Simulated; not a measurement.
# Sn3GeO: from a guess to a relaxed structure, part 2 of 2

Aim: relax a trial structure of Sn3GeO and see where it ends.

DFT PBE, scalar-relativistic, plane waves, PAW.

## (4) Final relaxation

The end of the coarse run is made exact in the group found at a tolerance of 0.06 Å and reduced to its primitive cell.

Contents of input.yaml:

```yaml
crystal:
  lattice:
    - [5.3583586643, 0.0, 0.0]
    - [0.0, 5.3583586643, 0.0]
    - [0.0, 0.0, 5.3583586643]
  atoms:
    - { symbol: Sn, position: [0.0, 0.5, 0.5] }
    - { symbol: Sn, position: [0.5, 0.0, 0.5] }
    - { symbol: Sn, position: [0.5, 0.5, 0.0] }
    - { symbol: Ge, position: [0.5, 0.5, 0.5] }
    - { symbol: O, position: [0.0, 0.0, 0.0] }
basis:
  ecutwfc: 420
kpoints:
  mp_grid: { grid: [8, 8, 8] }
hamiltonian:
  xc: pbe
scf:
  occupations: { method: gaussian, width: 0.1 }
output:
  forces: true
  stress: true
  eigenvalues: true
relax:
  adjacent_minimum: "off"
  f_tol: 0.01
  max_steps: 80
  cell: { stress_tol: 0.05 }
```

Launch:

```sh
$ dft run input.yaml --threads 1 --pin off --max-ram 2560MiB --backend cpu --events-out ev --progress --plain --runs-dir out
```

What it wrote, cut to the lines that bear on the results:

```text
Warning: RAYON_NUM_THREADS=1 ignored (pool sized by the plan → 1); use --threads N
[...]
Pseudopotentials: kind: paw
Pseudopotential: Sn, paw, valence charge 14, recommended cutoff 420 eV (normal), Sn.paw
Pseudopotential: Ge, paw, valence charge 14, recommended cutoff 420 eV (normal), Ge.paw
Pseudopotential: O, paw, valence charge 6, recommended cutoff 420 eV (normal), O.paw
Functional definition: PBE
[...]
Crystal: 5 atoms, lattice volume = 153.849 Å³
Basis set: ecut = 420 eV, 2969 PW (Γ), exchange–correlation on 72×72×72 points (8 copies of the dense FFT grid, shifted against one another)
Bands: 38, of which v1, the nominal top of the filled ones, is band 31 counted from 1 (30 counted from 0)
Symmetry: 48 space group operations
Space group: Pm-3m (ITA 221), of the structure as read, at distance tolerance 5.4e-5 Å
k-points: 35 of 512
[...]
       -0.031602       0.000000      -0.000000
        0.000000      -0.031602      -0.000000
       -0.000000      -0.000000      -0.031602
  P = ⅓ Tr σ = -0.0316 GPa (-0.316 kbar)
--- Band table (eV; the first three rows and the last of 35) ---
[...]
--- Relaxed structure (2 steps of the walk, 2 accepted, 1 SCFs on fresh bases) ---
  F+E_penalty+E_count = -22928.26533848 eV   max|allowed force component| = 1.882e-29 eV/Å   (the final SCF, on the basis selected at the relaxed cell)
  cell:  # Å, volume = 151.4318 Å³
    - [5.33014477038969, -1.2839532962581572e-34, 1.2839532962581572e-34]
    - [-1.2839532962581572e-34, 5.33014477038969, 1.6049416203226965e-35]
    - [1.2839532962581572e-34, 1.6049416203226965e-35, 5.33014477038969]
  atoms:
    - { symbol: Sn, position: [1.0108838000482595e-36, 0.5, 0.5] }
    - { symbol: Sn, position: [0.5, -9.360035185631897e-38, 0.5] }
    - { symbol: Sn, position: [0.5, 0.5, 2.7144102038333e-37] }
    - { symbol: Ge, position: [0.5, 0.5, 0.5] }
    - { symbol: O, position: [-1.1232042222758443e-37, 2.74951033577941e-37, -3.3696126668275325e-37] }
```

Wall time 83 s (1 thread of Intel Xeon at 2.50GHz (Skylake/Cascade Lake), shared host); peak memory 0.52 GiB.

Step by step:

| step | energy from step 1 (eV/cell) | largest force component (eV/Å) | pressure (GPa) | volume (Å³) |
| --- | --- | --- | --- | --- |
| 1 | 0.0000 | 0.0000 | -0.51 | 153.85 |
| 2 | -0.0055 | 0.0000 | -0.02 | 151.43 |
| 3 | -0.0041 | 0.0000 | -0.03 | 151.43 |

Step 1 is the start. Step 3 repeats the geometry before it on a plane-wave basis chosen anew for that cell, so its energy need not be comparable with the rows above.

|  | before | after | change |
| --- | --- | --- | --- |
| a (Å) | 5.358 | 5.330 | -0.5 % |
| b (Å) | 5.358 | 5.330 | -0.5 % |
| c (Å) | 5.358 | 5.330 | -0.5 % |
| volume (Å³/atom) | 30.77 | 30.29 | -1.6 % |
| shortest distance (Å) | 2.679 | 2.665 | -0.5 % |
| space group (0.01 Å) | Pm-3m | Pm-3m | same |

Forces and stress were held to the start's 48 operations: a distortion of lower symmetry was not tested.

## (5) What came out

What follows sums up all 2 parts. Changes of volume or cell count from the first structure of part 1.

```
                                                                       quantity                                                                      value
                                         symmetry at the end (tolerance 0.05 Å)                                                space group Pm-3m (No. 221)
                                                              conventional cell  a = 5.330 Å, b = 5.330 Å, c = 5.330 Å, α = 90.00°, β = 90.00°, γ = 90.00°
                                                                         volume                                                              30.29 Å³/atom
energy over the elements (uncorrected; H, N, O, F and Cl as molecules), grey Sn                                                              +0.87 eV/atom
                                                                gap on the mesh                                                               none (metal)
```

The space group Pm-3m (No. 221) is kept, and the volume per atom grows by 26.3 % from the first guess. With a positive formation energy it can't be a ground state. No finished test with a distortion of lower symmetry is shown, so the end may be a saddle point.
